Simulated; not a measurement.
# Au: a trial structure relaxed, part 3 of 3

Aim: relax a trial structure of Au and see where it ends.

DFT PBE, scalar-relativistic, plane waves, PAW. The steps go on from the part before.

## Step 4: Another rough relaxation

The end of the coarse run is the new start.

Contents of input.yaml:

```yaml
crystal:
  lattice:
    - [2.664113918, 0.0, 0.0]
    - [0.0, 2.6309913939, 0.0]
    - [0.0, 0.0, 23.8]
  atoms:
    - { symbol: Au, position: [0.0, 0.5, 0.2941176471] }
  periodic: [true, true, false]
basis:
  ecutwfc: 420
kpoints:
  mp_grid: { grid: [6, 6, 1] }
hamiltonian:
  xc: pbe
scf:
  occupations: { method: gaussian, width: 0.1 }
  lower_state_search: "off"
output:
  forces: true
  stress: true
  eigenvalues: true
relax:
  adjacent_minimum: "off"
  f_tol: 0.04
  max_steps: 70
  cell: { stress_2d_tol: 0.16 }
```

Launch:

```bash
$ dft run input.yaml --threads 1 --pin off --max-ram 2048MiB --backend cpu --events-out ev --progress --plain --runs-dir out
```

Log, shortened:

```text
[...]
relax step   3: F+E_penalty+E_count = -13148.73948849 eV  Δ(F+E_penalty+E_count) = -6.299e-5 eV  max|allowed force component| = 0.000e0 eV/Å  Δτ_max = 0.0000 Å  P = +0.026 N/m  Ω = 168.193 Å³  fix = [c, alpha, beta]  reactions: c +0.000 N/m  stress off target by 7.37e-2 N/m on what of the [...]
SCF converged after 6 iterations
[...]
  ° read free of the cell's end (the report's vacuum.weakly_bound_levels)
--- Relaxed structure (2 steps of the walk, 2 accepted, 1 SCFs on fresh bases) ---
  F+E_penalty+E_count = -13148.73948849 eV   max|allowed force component| = 0.000e0 eV/Å   (the final SCF, on the basis selected at the relaxed cell)
  cell:  # Å, volume = 168.1925 Å³
    - [2.6595693898443087, 0.0, 0.0]
    - [0.0, 2.6571641650675417, 0.0]
    - [0.0, 0.0, 23.8]
  atoms:
    - { symbol: Au, position: [0.0, 0.49999999999999994, 0.2941176471] }
```

Wall time 9.3 s (1 thread of Arm Neoverse V2, shared host); peak memory 0.35 GiB.

## Step 5: Final relaxation

The end of the coarse run is the new start.

Contents of input.yaml:

```yaml
crystal:
  lattice:
    - [2.6595693898, 0.0, 0.0]
    - [0.0, 2.6571641651, 0.0]
    - [0.0, 0.0, 23.8]
  atoms:
    - { symbol: Au, position: [0.0, 0.5, 0.2941176471] }
  periodic: [true, true, false]
basis:
  ecutwfc: 420
kpoints:
  mp_grid: { grid: [20, 20, 1] }
hamiltonian:
  xc: pbe
scf:
  occupations: { method: gaussian, width: 0.1 }
output:
  forces: true
  stress: true
  eigenvalues: true
  write_density: true
  write_potential: true
  elf: true
  volumetric_format: npy
relax:
  adjacent_minimum: "off"
  f_tol: 0.01
  max_steps: 80
  cell: { stress_2d_tol: 0.02 }
```

Launch:

```bash
$ dft run input.yaml --threads 1 --pin off --max-ram 2048MiB --backend cpu --events-out ev --progress --plain --runs-dir out
```

Log, shortened:

```text
Warning: RAYON_NUM_THREADS=1 ignored (pool sized by the plan → 1); use --threads N
[...]
Pseudopotentials: kind: paw
Pseudopotential: Au, paw, valence charge 19, recommended cutoff 420 eV (normal), Au.paw
Functional definition: PBE
[...]
Crystal: 1 atoms, lattice volume = 168.193 Å³
Basis set: ecut = 420 eV, 3283 PW (Γ), exchange–correlation on 36×36×320 points (8 copies of the dense FFT grid, shifted against one another)
[...]
  ° read free of the cell's end (the report's vacuum.weakly_bound_levels)
--- Relaxed structure (2 steps of the walk, 2 accepted, 1 SCFs on fresh bases) ---
  F+E_penalty+E_count = -13148.75389469 eV   max|allowed force component| = 0.000e0 eV/Å   (the final SCF, on the basis selected at the relaxed cell)
  cell:  # Å, volume = 168.6506 Å³
    - [2.6622683345328477, 1.3918983305095313e-33, 0.0]
    - [1.3906395446860555e-33, 2.661700569943662, 0.0]
    - [0.0, 0.0, 23.8]
  atoms:
    - { symbol: Au, position: [8.552847072295026e-50, 0.49999999999999994, 0.2941176471] }
```

Run time: 60 s. Hardware: 1 thread of Arm Neoverse V2, shared host; peak memory 0.55 GiB.

The steps of the relaxation:

| step | energy from step 1 (eV/cell) | largest force component (eV/Å) | area (Å²) |
| --- | --- | --- | --- |
| 1 | 0.0000 | 0.0000 | 7.067 |
| 2 | -0.0001 | 0.0000 | 7.086 |
| 3 | -0.0001 | 0.0000 | 7.086 |

Step 1 is the start. The plane-wave basis is chosen anew at step 3, where the geometry repeats and the energy can jump.

|  | before | after |
| --- | --- | --- |
| a (Å) | 2.660 | 2.662 |
| b (Å) | 2.657 | 2.662 |
| γ (°) | 90.0 | 90.0 |
| area (Å²/atom) | 7.07 | 7.09 |
| thickness between outermost nuclei (Å) | 0.00 | 0.00 |
| shortest distance (Å) | 2.657 | 2.662 |
| layer group | p4/mmm (No. 61) | p4/mmm (No. 61) |

Density in a lattice plane of the grid's cell (edges 2.66 and 23.80 Å, at 0.500 of the third edge), which holds Au.

Values in e/Å³, 12 rows by 6 columns:
```
0.00 0.00 0.00 0.00 0.00 0.00
0.00 0.00 0.00 0.00 0.00 0.00
0.00 0.00 0.00 0.00 0.00 0.00
0.00 0.00 0.00 0.00 0.00 0.00
0.00 0.00 0.00 0.00 0.00 0.00
0.00 0.00 0.00 0.00 0.00 0.00
0.00 0.00 0.00 0.00 0.00 0.00
1.34 0.78 0.26 0.14 0.26 0.78
0.69 0.45 0.19 0.11 0.19 0.45
0.00 0.00 0.00 0.00 0.00 0.00
0.00 0.00 0.00 0.00 0.00 0.00
0.00 0.00 0.00 0.00 0.00 0.00
```
Columns run along the first of these edges and rows up along the second, over one cell in 6 and 12 even steps from the bottom left corner. Atoms in the plane (fractional): Au at (0.00, 0.29).

ELF in the same plane.

Ten even steps from ' ' (0.00) to '@' (0.74):
```
            
            
            
            
            
            
            
            
            
            
            
            
====::..::==
@@##==--==##
++==--::--==
..          
            
            
            
            
```
Columns run along the first of these edges and rows up along the second, over one cell in 6 and 20 even steps from the bottom left corner. Atoms in the plane (fractional): Au at (0.00, 0.29).

Both are smooth fields of the valence electrons: close to the nuclei they are not physical.

## Step 6: What came out

The summary covers parts 1 to 3. Changes of volume or cell count from the first structure of part 1.

| quantity | value |
| --- | --- |
| symmetry at the end (tolerance 0.05 Å) | layer group p4/mmm (No. 61) |
| relaxed cell | a = 2.662 Å, b = 2.662 Å, γ = 90.0° |
| area | 7.09 Å²/atom |
| thickness between outermost nuclei | 0.00 Å |
| energy over the standard state | +0.57 eV/atom |
| gap on the mesh | none (metal) |

The symmetry goes from layer group pmmm (No. 37) to layer group p4/mmm (No. 61), and the area per atom shrinks by 28.9 % from the first guess. It lies above the element's standard state, so it is metastable at best. No finished test with a distortion of lower symmetry is shown, so the end may be a saddle point. Spin-orbit coupling is left out for Au. 
